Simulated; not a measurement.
# H8NSi3 (charge -1), SMILES [SiH2-]N([SiH3])[SiH3]: a geometry optimisation

Computed with the program's Python interface.

The cells in order, each with its output:

In [1]:
```python
import itertools
import warnings

import dft as az
from ase.data import atomic_numbers, covalent_radii
import numpy as np
```

In [2]:
```python
GEOMETRY = """
Si   -1.37600    1.11880    0.28130
N    -0.16530    0.30400   -0.56780
Si   -0.27230   -1.36300   -0.33100
Si    1.35100    0.86420   -0.08510
H    -2.69650    0.78300   -0.29970
H    -1.35590    0.76050    1.72080
H     0.76160   -2.04510   -1.14500
H    -1.59160   -1.85200   -0.79700
H    -0.08470   -1.72290    1.09640
H     1.59800    0.60100    1.35390
H     1.42340    2.32640   -0.32420
H     2.40830    0.22510   -0.90250
"""
```

In [3]:
```python
warnings.simplefilter("ignore", az.DeckWarning)

h8nsi3 = az.Crystal.molecule()
for line in GEOMETRY.strip().splitlines():
    symbol, *xyz = line.split()
    h8nsi3 = h8nsi3.atom(symbol, [float(v) for v in xyz])
```

In [4]:
```python
base = (
    h8nsi3.calculation()
    .basis(gaussian="def2-SVP")
    .functional("B3LYP", dispersion="d4")
    .charge(-1)
)
symbols = [site.symbol for site in h8nsi3.cartesian_sites]
start = np.array([site.position_ang for site in h8nsi3.cartesian_sites], dtype=float)
def progress(event):
    if event["event"] == "relax_step":
        row = event["data"]
        print(f"step {row['step']:3d}  E = {row['lagrangian_ev']:.6f} eV  largest force component {row['allowed_force_max_ev_ang']:.4f} eV/A")
```

In [5]:
```python
data = base.relax(force_tolerance=0.01).session().plan().execute(on_event=progress).report
end = np.array(data["positions_ang"])
```
```text
step   1  E = -25246.831333 eV  largest force component 5.1717 eV/A
step   2  E = -25247.863181 eV  largest force component 2.4924 eV/A
step   3  E = -25248.185605 eV  largest force component 0.9716 eV/A
step   4  E = -25248.294047 eV  largest force component 0.5569 eV/A
step   5  E = -25248.325557 eV  largest force component 0.2752 eV/A
step   6  E = -25248.371769 eV  largest force component 0.1996 eV/A
step   7  E = -25248.377481 eV  largest force component 0.5758 eV/A
step   8  E = -25248.397670 eV  largest force component 0.0569 eV/A
step   9  E = -25248.400721 eV  largest force component 0.0550 eV/A
step  10  E = -25248.401408 eV  largest force component 0.0736 eV/A
step  11  E = -25248.402158 eV  largest force component 0.0276 eV/A
step  12  E = -25248.402888 eV  largest force component 0.0072 eV/A
step  13  E = -25248.403219 eV  largest force component 0.0078 eV/A
step  14  E = -25248.403366 eV  largest force component 0.0232 eV/A
step  15  E = -25248.403440 eV  largest force component 0.0118 eV/A
step  16  E = -25248.403502 eV  largest force component 0.0049 eV/A
step  17  E = -25248.403521 eV  largest force component 0.0043 eV/A
```

In [6]:
```python
print("reference energy %16.6f eV" % data["reference_energy_ev"])
print("total energy     %16.6f eV" % data["free_energy_ev"])
print("occupied orbitals outside the frozen core (up, down):", data["n_occupied"], " frozen:", data["n_frozen"], " virtual:", data["n_virtual"])

# pairs closer than 1.2 times the sum of covalent radii, before or after
radius = [covalent_radii[atomic_numbers[s]] for s in symbols]
span = lambda where, i, j: np.linalg.norm(where[i] - where[j])
bonded = [(i, j) for i, j in itertools.combinations(range(len(symbols)), 2) if min(span(start, i, j), span(end, i, j)) < 1.2 * (radius[i] + radius[j])]
print("pair        before    after (A)")
for i, j in bonded:
    print(f"{symbols[i]}{i}-{symbols[j]}{j}".ljust(10), f"{span(start, i, j):8.4f} {span(end, i, j):8.4f}")

charges = data["charge_distribution"]
dipole = np.array(charges["dipole_moment_e_ang"]) * 4.803205
print("dipole (D): {:.3f} {:.3f} {:.3f}, length {:.3f}".format(*dipole, np.linalg.norm(dipole)))
print("atom  Mulliken   Lowdin")
for symbol, m, l in zip(symbols, charges["mulliken_charges_e"], charges["lowdin_charges_e"]):
    print(f"{symbol:4s} {m:9.3f} {l:8.3f}")
```
```text
reference energy    -25247.753758 eV
total energy        -25248.403850 eV
occupied orbitals outside the frozen core (up, down): [29, 29]  frozen: 0  virtual: [79, 79]
pair        before    after (A)
Si0-N1       1.6884   1.9191
Si0-H4       1.4812   1.5511
Si0-H5       1.4836   1.5514
N1-Si2       1.6871   1.7153
N1-Si3       1.6870   1.7134
Si2-H6       1.4822   1.5131
Si2-H7       1.4822   1.5022
Si2-H8       1.4840   1.5024
Si3-H9       1.4836   1.5034
Si3-H10      1.4834   1.5034
Si3-H11      1.4814   1.5096
dipole (D): 3.107 -2.374 -1.625, length 4.235
atom  Mulliken   Lowdin
Si       0.045   -0.164
N       -0.689   -0.245
Si       0.555    0.270
Si       0.564    0.235
H       -0.235   -0.165
H       -0.235   -0.165
H       -0.181   -0.132
H       -0.159   -0.126
H       -0.160   -0.126
H       -0.165   -0.128
H       -0.165   -0.127
H       -0.176   -0.128
```

What to keep in mind:
- Total energies depend on the basis set; only differences at equal settings carry meaning.
- The end point is the stationary point reached from this start; no frequency run checks that it is a minimum, and the basis set is modest.
- The Löwdin charges here are taken after orthogonalising the functions within each atom; they differ from plain Löwdin charges, and their signs can be unphysical.
- An ion's dipole depends on the origin; the program takes it about the centre of nuclear charge.
- Total less reference energy is the dispersion correction.
- b3lyp holds the VWN-RPA fit, as in Gaussian; the form of ORCA and Turbomole is b3lyp5.
- Anions want diffuse functions, which this basis lacks.
- Run time: 93 s on 1 thread of Arm Neoverse V1, with other jobs on the host, peak memory 0.32 GiB.

(Lines on the test bed's own set-up are left out of the output.)
